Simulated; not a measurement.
# Li + KCl (KLiCl) radical: an exchange reaction of three atoms

How does the energy of Li + KCl (the system Li + ClK), spin multiplicity 2 change over two coordinates at once? A grid of runs gives the map.

The runs use an electronic-structure code; UKS PBE0-D4/def2-SVPD.

## (1) Reference: Li radical by itself, as typed

The input, input.yaml:

```yaml
crystal:
  periodic: [false, false, false]
  atoms:
    - { symbol: Li, position_ang: [0.0, 0.0, 0.0] }
magnetization:
  spin_polarized: true
  initial_magnetization: 1
basis:
  gaussian: { orbitals: def2-SVPD }
hamiltonian:
  xc: pbe0
```

Started as:

```console
$ dft run input.yaml --threads 1 --pin off --max-ram 2560MiB --backend cpu --events-out ev --progress --plain --runs-dir out
```

Output:

```text
Warning: RAYON_NUM_THREADS=1 ignored (pool sized by the plan → 1); use --threads N
Engine: dft, aarch64-unknown-linux-gnu
Functional definition: PBE0
  parameter a = 0.25
  parameter kappa = 0.804
  parameter beta = 0.06672455060314922
  exchange = (1 - a)*pbe_x(kappa = kappa, mu = beta*pi^2/3) + a*exact_x
  correlation = pbe_c(beta = beta)
50 factors; integrals over basis functions are off by at most 2.4e-5 eV
mean field evaluation 1: about -202.9758 eV, gradient 3.2e-1 eV
mean field evaluation 2: about -202.9757 eV, gradient 3.2e-1 eV
mean field evaluation 4: about -202.9811 eV, gradient 6.2e-2 eV
mean field evaluation 8: about -202.9813 eV, gradient 4.0e-6 eV
mean field -202.98131957 eV, -7.4594259085 hartree, gradient 4.0e-6 eV, S^2 0.750000; 0 other end points of the search recorded, 0 dependent functions left out
reference -202.98134994 eV, -7.4594270246 hartree; 2, 1 occupied and 10, 11 virtual orbitals, 50 factors
Total energy: -202.98134994 eV, -7.4594270246 hartree
```

Wall time 0.16 s (1 thread of Arm Neoverse V2, shared host); peak memory 0.066 GiB.

## (2) Reference run: KCl, relaxed

The input, input.yaml:

```yaml
crystal:
  periodic: [false, false, false]
  atoms:
    - { symbol: K, position_ang: [0.0, 0.0, 0.0] }
    - { symbol: Cl, position_ang: [3.05, 0.0, 0.0] }
basis:
  gaussian: { orbitals: def2-SVPD }
hamiltonian:
  xc: pbe0
  dispersion: d4
output:
  forces: true
relax:
  f_tol: 0.003
  max_steps: 120
```

Started as:

```console
$ dft run input.yaml --threads 1 --pin off --max-ram 2560MiB --backend cpu --events-out ev --progress --plain --runs-dir out
```

Output, shortened:

```text
Warning: RAYON_NUM_THREADS=1 ignored (pool sized by the plan → 1); use --threads N
[...]
[... 1 set-up line as earlier in the session ...]
[...]
543 factors; integrals over basis functions are off by at most 2.0e-4 eV
[...]
mean field -28834.83711459 eV, -1059.6607190066 hartree, gradient 5.5e-5 eV, S^2 0.000000; 0 other end points of the search recorded, 0 dependent functions left out
[...]
reference -28834.83714876 eV, -1059.6607202622 hartree; 18, 18 occupied and 36, 36 virtual orbitals, 543 factors
relax step   1: F+E_penalty+E_count = -28834.85552108 eV  Δ(F+E_penalty+E_count) = +0.000e0 eV  max|allowed force component| = 9.637e-1 eV/Å  Δτ_max = 0.0000 Å  (23 SCF iters, accepted)
[...]
relax step   6: F+E_penalty+E_count = -28835.05689101 eV  Δ(F+E_penalty+E_count) = -2.502e-3 eV  max|allowed force component| = 2.333e-2 eV/Å  Δτ_max = 0.0177 Å  (29 SCF iters, accepted)
[...]
relax step   7: F+E_penalty+E_count = -28835.05694429 eV  Δ(F+E_penalty+E_count) = -5.328e-5 eV  max|allowed force component| = 9.078e-4 eV/Å  Δτ_max = 0.0024 Å  (19 SCF iters, accepted)
543 factors; integrals over basis functions are off by at most 2.7e-4 eV
[...]
mean field -28835.03880244 eV, -1059.6681308984 hartree, gradient 8.0e-5 eV, S^2 0.000000; 1 other end points of the search recorded, 0 dependent functions left out
[...]
reference -28835.03883637 eV, -1059.6681321451 hartree; 18, 18 occupied and 36, 36 virtual orbitals, 543 factors
Total energy: -28835.05697821 eV, -1059.6687988457 hartree
Atom 0 at     0.170157    -0.000000     0.000000 Å, force    -0.000908     0.000000     0.000000 eV/Å
Atom 1 at     2.879843     0.000000    -0.000000 Å, force     0.000908    -0.000000     0.000000 eV/Å
Dipole moment:    -2.208304    -0.000000     0.000000 e Å
```

Run time: 9.7 s. Hardware: 1 thread of Arm Neoverse V2, shared host; peak memory 0.11 GiB.

The steps of the relaxation: (the energy doesn't fall at every step)

```
step  energy from step 1 (eV)  largest force component (eV/Å)
   1                   0.0000                          0.9637
   2                  -0.1206                          0.7196
   3                  -0.0819                          1.4095
   4                  -0.1906                          0.3073
   5                  -0.1989                          0.1686
   6                  -0.2014                          0.0233
   7                  -0.2014                          0.0009
```

The bond:

```
  bond  before (Å)  after (Å)  change (Å)
K1–Cl2       3.050      2.710      -0.340
```

## (3) The grid

First coordinate, distance Li1–K2: 17 values from 2.648 to 4.248 Å. Second coordinate, distance K2–Cl3: 17 values from 2.440 to 4.040 Å.

Nothing else is relaxed (the angle Li1–K2–Cl3 is fixed at 120 degrees). Energies count from Li far from the relaxed KCl (each part in its own basis). Points are written as (first, second).

Below, 3 of the grid's runs; all are launched alike.

## (4) Grid point (3.405 Å, 3.541 Å)

The input, input.yaml:

```yaml
crystal:
  periodic: [false, false, false]
  atoms:
    - { symbol: Li, position_ang: [-3.405, 0.0, 0.0] }
    - { symbol: K, position_ang: [0.0, 0.0, 0.0] }
    - { symbol: Cl, position_ang: [1.7705, 3.066596, 0.0] }
magnetization:
  spin_polarized: true
  initial_magnetization: 1
basis:
  gaussian: { orbitals: def2-SVPD }
hamiltonian:
  xc: pbe0
  dispersion: d4
output:
  forces: true
```

Started as:

```console
$ dft run input.yaml --threads 1 --pin off --max-ram 2560MiB --backend cpu --events-out ev --progress --plain --runs-dir out
```

Output, shortened:

```text
Warning: RAYON_NUM_THREADS=1 ignored (pool sized by the plan → 1); use --threads N
[...]
[... 1 set-up line as earlier in the session ...]
[...]
671 factors; integrals over basis functions are off by at most 4.6e-4 eV
[...]
mean field -29037.39896205 eV, -1067.1047295993 hartree, gradient 3.7e-5 eV, S^2 0.750128; 0 other end points of the search recorded, 0 dependent functions left out
[...]
reference -29037.39900541 eV, -1067.1047311928 hartree; 20, 19 occupied and 46, 47 virtual orbitals, 671 factors
Total energy: -29037.42075592 eV, -1067.1055305092 hartree
Atom 0 at    -3.405000     0.000000     0.000000 Å, force    -0.303758     0.020021     0.000000 eV/Å
Atom 1 at     0.000000     0.000000     0.000000 Å, force     0.828393     0.850172    -0.000000 eV/Å
Atom 2 at     1.770500     3.066596     0.000000 Å, force    -0.524635    -0.870193    -0.000000 eV/Å
Dipole moment:    -2.310436    -2.425620     0.000000 e Å
```

Run time: 4.5 s. Hardware: 1 thread of Arm Neoverse V2, shared host; peak memory 0.17 GiB.

On the map this point reads 0.62 eV.

## (5) Grid point (3.194 Å, 2.793 Å)

The input, input.yaml:

```yaml
crystal:
  periodic: [false, false, false]
  atoms:
    - { symbol: Li, position_ang: [-3.194, 0.0, 0.0] }
    - { symbol: K, position_ang: [0.0, 0.0, 0.0] }
    - { symbol: Cl, position_ang: [1.3965, 2.418809, 0.0] }
magnetization:
  spin_polarized: true
  initial_magnetization: 1
basis:
  gaussian: { orbitals: def2-SVPD }
hamiltonian:
  xc: pbe0
  dispersion: d4
output:
  forces: true
```

Started as:

```console
$ dft run input.yaml --threads 1 --pin off --max-ram 2560MiB --backend cpu --events-out ev --progress --plain --runs-dir out
```

Output, shortened:

```text
Warning: RAYON_NUM_THREADS=1 ignored (pool sized by the plan → 1); use --threads N
[...]
[... 1 set-up line as earlier in the session ...]
[...]
671 factors; integrals over basis functions are off by at most 3.5e-4 eV
[...]
mean field -29037.95953012 eV, -1067.1253300961 hartree, gradient 1.8e-5 eV, S^2 0.750108; 0 other end points of the search recorded, 0 dependent functions left out
[...]
reference -29037.95957498 eV, -1067.1253317448 hartree; 20, 19 occupied and 46, 47 virtual orbitals, 671 factors
Total energy: -29037.98421070 eV, -1067.1262370905 hartree
Atom 0 at    -3.194000     0.000000     0.000000 Å, force    -0.483443     0.028077     0.000000 eV/Å
Atom 1 at     0.000000     0.000000     0.000000 Å, force     0.643315     0.184613    -0.000000 eV/Å
Atom 2 at     1.396500     2.418809     0.000000 Å, force    -0.159872    -0.212690     0.000000 eV/Å
Dipole moment:    -1.708354    -1.709767    -0.000000 e Å
```

It took 5.1 s on 1 thread of Arm Neoverse V2, shared host; peak memory 0.17 GiB.

Energy on the map's scale: 0.05 eV.

## (6) The run at (4.248 Å, 2.704 Å)

The input, input.yaml:

```yaml
crystal:
  periodic: [false, false, false]
  atoms:
    - { symbol: Li, position_ang: [-4.248, 0.0, 0.0] }
    - { symbol: K, position_ang: [0.0, 0.0, 0.0] }
    - { symbol: Cl, position_ang: [1.352, 2.341733, 0.0] }
magnetization:
  spin_polarized: true
  initial_magnetization: 1
basis:
  gaussian: { orbitals: def2-SVPD }
hamiltonian:
  xc: pbe0
  dispersion: d4
output:
  forces: true
```

Started as:

```console
$ dft run input.yaml --threads 1 --pin off --max-ram 2560MiB --backend cpu --events-out ev --progress --plain --runs-dir out
```

Output, shortened:

```text
Warning: RAYON_NUM_THREADS=1 ignored (pool sized by the plan → 1); use --threads N
[...]
[... 1 set-up line as earlier in the session ...]
[...]
671 factors; integrals over basis functions are off by at most 4.0e-4 eV
[...]
mean field -29038.12803530 eV, -1067.1315225471 hartree, gradient 3.9e-5 eV, S^2 0.750038; 0 other end points of the search recorded, 0 dependent functions left out
[...]
reference -29038.12808066 eV, -1067.1315242142 hartree; 20, 19 occupied and 46, 47 virtual orbitals, 671 factors
Total energy: -29038.17818391 eV, -1067.1333654745 hartree
Atom 0 at    -4.248000     0.000000     0.000000 Å, force     0.011035     0.000556    -0.000000 eV/Å
Atom 1 at     0.000000     0.000000     0.000000 Å, force    -0.068099    -0.101141    -0.000000 eV/Å
Atom 2 at     1.352000     2.341733     0.000000 Å, force     0.057064     0.100585     0.000000 eV/Å
Dipole moment:    -1.708438    -1.719922    -0.000000 e Å
```

It took 4.6 s on 1 thread of Arm Neoverse V2, shared host; peak memory 0.17 GiB.

On the map this point reads −0.14 eV.

## (7) Energy over the grid

289 points were computed. Energies in eV, from Li far from the relaxed KCl (each part in its own basis); the table lists every other line.

| distance K2–Cl3 (Å) ↓, distance Li1–K2 (Å) → | 2.648 | 2.755 | 2.912 | 3.095 | 3.298 | 3.516 | 3.749 | 3.993 | 4.248 |
| --- | --- | --- | --- | --- | --- | --- | --- | --- | --- |
| 4.040 | 1.69 | 1.55 | 1.38 | 1.24 | 1.13 | 1.06 | 1.02 | 0.97 | 0.86 |
| 3.785 | 1.45 | 1.31 | 1.14 | 1.00 | 0.90 | 0.83 | 0.79 | 0.76 | 0.69 |
| 3.541 | 1.20 | 1.06 | 0.90 | 0.76 | 0.66 | 0.59 | 0.55 | 0.53 | 0.51 |
| 3.308 | 0.95 | 0.81 | 0.65 | 0.52 | 0.42 | 0.35 | 0.31 | 0.29 | 0.28 |
| 3.090 | 0.72 | 0.59 | 0.44 | 0.30 | 0.20 | 0.14 | 0.10 | 0.07 | 0.07 |
| 2.887 | 0.55 | 0.43 | 0.28 | 0.15 | 0.05 | −0.02 | −0.05 | −0.08 | −0.09 |
| 2.704 | 0.49 | 0.37 | 0.23 | 0.10 | 0.00 | −0.06 | −0.10 | −0.13 | −0.14 |
| 2.547 | 0.58 | 0.46 | 0.32 | 0.20 | 0.10 | 0.04 | 0.00 | −0.03 | −0.04 |
| 2.440 | 0.77 | 0.65 | 0.51 | 0.39 | 0.30 | 0.23 | 0.19 | 0.16 | 0.15 |

The largest force on an atom (eV/Å) at each point:

| distance K2–Cl3 (Å) ↓, distance Li1–K2 (Å) → | 2.648 | 2.755 | 2.912 | 3.095 | 3.298 | 3.516 | 3.749 | 3.993 | 4.248 |
| --- | --- | --- | --- | --- | --- | --- | --- | --- | --- |
| 4.040 | 2.06 | 1.84 | 1.57 | 1.32 | 1.12 | 0.99 | 0.92 | 1.05 | 0.85 |
| 3.785 | 2.11 | 1.89 | 1.63 | 1.39 | 1.20 | 1.07 | 1.00 | 1.00 | 0.80 |
| 3.541 | 2.13 | 1.93 | 1.67 | 1.44 | 1.26 | 1.13 | 1.06 | 1.06 | 0.94 |
| 3.308 | 2.11 | 1.91 | 1.66 | 1.44 | 1.26 | 1.14 | 1.07 | 1.07 | 1.02 |
| 3.090 | 1.99 | 1.79 | 1.55 | 1.32 | 1.14 | 1.02 | 0.96 | 0.96 | 0.92 |
| 2.887 | 1.69 | 1.50 | 1.25 | 1.01 | 0.82 | 0.69 | 0.62 | 0.62 | 0.58 |
| 2.704 | 1.26 | 1.07 | 0.82 | 0.59 | 0.38 | 0.22 | 0.14 | 0.13 | 0.12 |
| 2.547 | 1.29 | 1.21 | 1.21 | 1.23 | 1.24 | 1.25 | 1.24 | 1.23 | 1.22 |
| 2.440 | 2.33 | 2.36 | 2.39 | 2.41 | 2.43 | 2.43 | 2.43 | 2.42 | 2.41 |

On the same grid, dipole moment (D):

```
distance K2–Cl3 (Å) ↓, distance Li1–K2 (Å) →  2.648  2.755  2.912  3.095  3.298  3.516  3.749  3.993  4.248
                                       4.040   17.3   17.6   18.0   18.4   18.7   19.0   19.1   19.2   19.2
                                       3.785   16.0   16.3   16.7   17.0   17.3   17.6   17.7   17.8   17.7
                                       3.541   14.6   14.9   15.3   15.7   16.0   16.2   16.3   16.4   16.4
                                       3.308   13.3   13.6   14.0   14.4   14.7   14.9   15.0   15.1   15.0
                                       3.090   12.0   12.4   12.8   13.1   13.4   13.6   13.8   13.8   13.8
                                       2.887   10.9   11.2   11.6   12.0   12.3   12.5   12.6   12.7   12.7
                                       2.704    9.8   10.2   10.6   10.9   11.3   11.5   11.6   11.7   11.6
                                       2.547    9.0    9.3    9.7   10.1   10.4   10.6   10.7   10.8   10.8
                                       2.440    8.4    8.7    9.1    9.5    9.8   10.0   10.2   10.2   10.2
```

## (8) Outcome

```
                       quantity                                                                               value
                   lowest point                                                        (4.248 Å, 2.704 Å), −0.14 eV
         highest computed point                                        (2.648 Å, 4.040 Å), 1.83 eV above the lowest
largest force on an atom (eV/Å)  0.12 at (4.119 Å, 2.704 Å) to 2.43 at (3.516 Å, 2.440 Å); 0.12 at the lowest point
              dipole moment (D)   8.4 at (2.648 Å, 2.440 Å) to 19.2 at (4.119 Å, 4.040 Å); 11.6 at the lowest point
        time for the whole task                                                     30 min on 1 thread, shared host
```

In words: The lowest computed point is at (4.248 Å, 2.704 Å), −0.14 eV from Li far from the relaxed KCl (each part in its own basis). It lies at the edge of the scanned range, so the true minimum may lie outside. The highest computed point, (2.648 Å, 4.040 Å), lies 1.83 eV above the lowest.
